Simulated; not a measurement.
# AlAs: the cost of one run

Computed with an electronic-structure code (DFT PBE+D3(BJ), scalar-relativistic, plane waves, PAW, unless a step's input says otherwise).

10 further runs of the same task are left out: 1 that didn't finish, 9 set aside as unsound or not needed.

## 1. Starting point

Symmetry: P3m1, No. 156, trigonal system. The conventional cell has a = 4.038 Å, b = 4.038 Å, c = 18.417 Å, α = 90.00°, β = 90.00°, γ = 120.00°. Around Al (site symmetry 3m) lie 3 As at 2.38 Å. As (site symmetry 3m) has 3 Al at 2.38 Å as nearest neighbours.

As a file:

```cif
data_structure
_symmetry_space_group_name_H-M 'P 1'
_symmetry_Int_Tables_number 1
_cell_length_a 4.0382
_cell_length_b 4.0382
_cell_length_c 18.4173
_cell_angle_alpha 90.000
_cell_angle_beta 90.000
_cell_angle_gamma 120.000
_cell_volume 260.09
loop_
_atom_site_label
_atom_site_type_symbol
_atom_site_fract_x
_atom_site_fract_y
_atom_site_fract_z
_atom_site_occupancy
Al1 Al 0.33333 0.66667 0.26924 1
As1 As 0.66667 0.33333 0.24434 1
Al2 Al 0.00000 0.00000 0.50970 1
As2 As 0.33333 0.66667 0.48480 1
```

This is the geometry of the first run shown, built on a cell relaxed beforehand with the same method.

## 2. The scan

Atoms count from 1 in the order of the input.

The upper layer of a bilayer is slid over the lower one; relaxed at each slide: nothing; the origin of the map has As4 above Al1; the distance between the facing planes is held at 3.97 Å.

First coordinate, slide of the upper layer along the first cell vector, from As4 above Al1: 9 values from 0.000 to 0.889, periodic. Second coordinate, slide of the upper layer along the second cell vector, from As4 above Al1: 9 values from 0.000 to 0.889, periodic.

Nothing else is relaxed. Points are written as (first, second).

The two vectors of the plane (Å): (4.038, 0.000, 0.000); (-2.019, 3.497, 0.000).

## 3. The run at (0/9, 0/9) of the map's two axes

The cell repeats along c, and a dipole correction in the vacuum removes the field between the copies.

Contents of input.yaml:

```yaml
crystal:
  lattice:
    - [4.0381638196, 0.0, 0.0]
    - [-2.0190819098, 3.4971524524, 0.0]
    - [0.0, 0.0, 18.4172774201]
  atoms:
    - { symbol: Al, position: [0.3333333333, 0.6666666667, 0.269238422] }
    - { symbol: As, position: [0.6666666667, 0.3333333333, 0.2443357885] }
    - { symbol: Al, position: [0.0, 1.0, 0.5096995178] }
    - { symbol: As, position: [0.3333333333, 0.6666666667, 0.4847968843] }
basis:
  ecutwfc: 420
kpoints:
  mp_grid: { grid: [9, 9, 1] }
hamiltonian:
  xc: pbe
  pseudopotentials: { kind: paw, paw: { folder: soft_1 } }
  dispersion: d3bj
scf:
  occupations: { method: gaussian, width: 0.05 }
output:
  forces: true
  eigenvalues: true
efield:
  axis: 3
  dipole_correction: true
  ramp_width: 0.04
```

Run with:

```bash
> dft run input.yaml --threads 1 --pin off --max-ram 3072MiB --backend cpu --events-out ev --progress --plain --runs-dir out
```

What time and memory should one allow on 1 thread of Intel Xeon Platinum 8259CL at 2.50GHz (Skylake/Cascade Lake), shared host?

About 8.4 s, with a peak of 0.46 GiB.
